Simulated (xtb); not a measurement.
**BSiH3SO (SMILES S[SiH]1BO1) at GFN2-xTB**

We compute a structure relaxation of BSiH3SO. 

The calculation is run with xtb 6.7.1.

7 further runs of the same task are left out: 7 set aside as unsound or not needed.

### Step 1. The system as given

BSiH3SO has 7 atoms, charge 0, and is taken as a singlet. SMILES: `S[SiH]1BO1`. The coordinates come from a GFN2-xTB relaxation. This is one conformer, not always the lowest. The run starts from this shape.

Bond lengths: S1–Si2 2.156 Å, Si2–B3 1.891 Å, Si2–O4 1.829 Å, B3–O4 1.306 Å, S1–H5 1.323 Å, Si2–H6 1.454 Å, B3–H7 1.155 Å. Some angles: S1–Si2–B3 119.3°, S1–Si2–O4 104.1°, B3–Si2–O4 41.1°, Si2–B3–O4 66.9°, Si2–O4–B3 72.0°, S1–Si2–H6 107.3°, B3–Si2–H6 123.1°, O4–Si2–H6 99.5°, Si2–S1–H5 95.9°, Si2–B3–H7 157.9°.

### Step 2. A structure relaxation at GFN2-xTB

File start.xyz:

```xyz
7

S     -2.04191000     0.24558000     0.62790000
Si     0.08910000     0.56706000     0.57998000
B      1.22805000    -0.84906000     0.05700000
O      0.63309000    -0.27127000    -0.95134000
H     -2.18391000     0.08722000    -0.67805000
H      0.30896000     1.94964000     0.18675000
H      1.96662000    -1.72916000     0.17776000
```

On the command line:

```sh
$ xtb start.xyz -o vtight --gfn 2 > start.out 2> xtb.err
```

What it wrote:

```text
* xtb version 6.7.1
[...]
          :  # basis functions                  31          :
[...]
          :  # electrons                        22          :
[...]
          :  Hamiltonian                  GFN2-xTB          :
[...]
          :  net charge                          0          :
          :  unpaired electrons                  0          :
[...]
   *** convergence criteria satisfied after 14 iterations ***
[...]
   *** GEOMETRY OPTIMIZATION CONVERGED AFTER 5 ITERATIONS ***
[...]
   *** convergence criteria satisfied after 3 iterations ***
[...]
         ::                     SUMMARY                     ::
         :::::::::::::::::::::::::::::::::::::::::::::::::::::
         :: total energy             -11.842434748275 Eh    ::
         :: gradient norm              0.000120813147 Eh/a0 ::
         :: HOMO-LUMO gap              3.363414103909 eV    ::
         ::.................................................::
         :: SCC energy               -11.920940424316 Eh    ::
         :: -> isotropic ES            0.064815334300 Eh    ::
         :: -> anisotropic ES         -0.006286303015 Eh    ::
         :: -> anisotropic XC         -0.004488980807 Eh    ::
         :: -> dispersion             -0.003944151023 Eh    ::
         :: repulsion energy           0.078505676041 Eh    ::
         :: add. restraining           0.000000000000 Eh    ::
         :: total charge               0.000000000000 e     ::
         :::::::::::::::::::::::::::::::::::::::::::::::::::::
[...]
        11        2.0000           -0.3709949             -10.0953 (HOMO)
        12                         -0.2473917              -6.7319 (LUMO)
[...]
     #   Z          covCN         q      C6AA      α(0)
     1  16 S        1.797    -0.383   157.915    21.151
     2  14 Si       3.494     0.475   101.443    19.504
     3   5 B        2.682     0.306    17.037     6.935
     4   8 O        1.537    -0.461    22.164     6.351
     5   1 H        0.923     0.176     1.228     1.733
     6   1 H        0.921    -0.043     3.933     3.101
     7   1 H        0.943    -0.069     4.597     3.352
[...]
molecular dipole:
                 x           y           z       tot (Debye)
 q only:        0.706       0.171       0.664
   full:        1.027       0.037       0.054       2.616
molecular quadrupole (traceless):
[...]
          | TOTAL ENERGY              -11.842434748275 Eh   |
          | GRADIENT NORM               0.000120813147 Eh/α |
          | HOMO-LUMO GAP               3.363414103909 eV   |
           -------------------------------------------------
[...]
```

Standard error:

```text
normal termination of xtb
```

It also wrote xtbopt.xyz:

```text
7
 energy: -11.842434748275 gnorm: 0.000120813147 xtb: 6.7.1
S           -2.04159637139096        0.24730139081093        0.62787597957888
Si           0.08911090450212        0.56744427298801        0.58046879287846
B            1.22737100308372       -0.84890425715278        0.05650408696641
O            0.63291005190647       -0.27043552019043       -0.95150322769970
H           -2.18408801623945        0.08409333200906       -0.67855767941507
H            0.31000799674099        1.94976379969542        0.18753252097499
H            1.96628443139711       -1.72925301816022        0.17767952671603
```

Run time: 0.067 s. Hardware: 1 thread of Intel Xeon at 2.70GHz, shared host.

The path in brief:

```
step  energy from the first frame kept (eV)
   0                                 0.0000
   1                                 0.0000
   2                                 0.0000
   3                                 0.0000
   4                                 0.0000
```

After the run. Bond lengths: S1–Si2 2.155 Å, Si2–B3 1.891 Å, Si2–O4 1.829 Å, B3–O4 1.305 Å, S1–H5 1.324 Å, Si2–H6 1.454 Å, B3–H7 1.156 Å. Some angles: S1–Si2–B3 119.3°, S1–Si2–O4 104.1°, B3–Si2–O4 41.0°, Si2–B3–O4 66.9°, Si2–O4–B3 72.0°, S1–Si2–H6 107.3°, B3–Si2–H6 123.1°, O4–Si2–H6 99.4°, Si2–S1–H5 95.9°, Si2–B3–H7 157.9°.

### Step 3. Results

At GFN2-xTB:

| quantity | value |
| --- | --- |
| total energy at the end | -11.84243 Eh |
| dipole moment | 2.62 D |
| HOMO energy | -10.10 eV |
| LUMO energy | -6.73 eV |
| HOMO–LUMO gap | 3.36 eV |
| dispersion energy | -10.36 kJ/mol |
| mean polarisability (D4 model) | 62.1 bohr³ |

At the final geometry: Bond lengths: S1–Si2 2.155 Å, Si2–B3 1.891 Å, Si2–O4 1.829 Å, B3–O4 1.305 Å, S1–H5 1.324 Å, Si2–H6 1.454 Å, B3–H7 1.156 Å. Some angles: S1–Si2–B3 119.3°, S1–Si2–O4 104.1°, B3–Si2–O4 41.0°, Si2–B3–O4 66.9°, Si2–O4–B3 72.0°, S1–Si2–H6 107.3°, B3–Si2–H6 123.1°, O4–Si2–H6 99.4°, Si2–S1–H5 95.9°, Si2–B3–H7 157.9°. The optimisation took 5 steps and changed the energy by -0.000 eV. Mulliken charges run from -0.46 on O4 to +0.48 on Si2.
